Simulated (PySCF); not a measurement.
# C6H4BrNO2: the cost of one run

Programs: PySCF 2.14.0, with routines of our own; each step states its level. All values are computed. Atoms count from 0.

## 1. The system as given

14 atoms, charge 0, multiplicity 1; geometry from: GFN2-xTB.

## 2. Relaxing the molecule at PBE0-D3(BJ)/def2-SVP

What the job is given:

```
{"job": {"xc": "PBE0", "basis": "def2-SVP", "d3": "d3bj", "grid": 1, "maxiter": 30, "shake": 0.01, "kind": "geom"}, "charge": 0, "multiplicity": 1}
O      2.983250     0.449000     0.614240
N      2.267490    -0.334140     0.026050
O      2.662090    -1.327320    -0.537150
C      0.878030    -0.109180     0.001820
C      0.032930    -1.236690    -0.187100
C     -1.341970    -1.100710    -0.187970
C     -1.902990     0.145600    -0.024130
C     -1.101230     1.271020     0.135520
C      0.266410     1.153550     0.182040
Br     1.285160     2.730340     0.353480
H      0.506400    -2.191960    -0.294000
H     -1.952020    -1.977020    -0.310830
H     -3.014240     0.267140    -0.040280
H     -1.576460     2.245290     0.260570
```

Started as:

```bash
$ OMP_NUM_THREADS=1 python heavy_run.py task.json out
```

The driver reads the jobs from task.json and runs them one after another.

**Question.** How long does this first job take on 1 thread of Arm Neoverse V1, shared host, and how much memory does it need?

About 4.8 min, with a peak of 0.83 GiB.
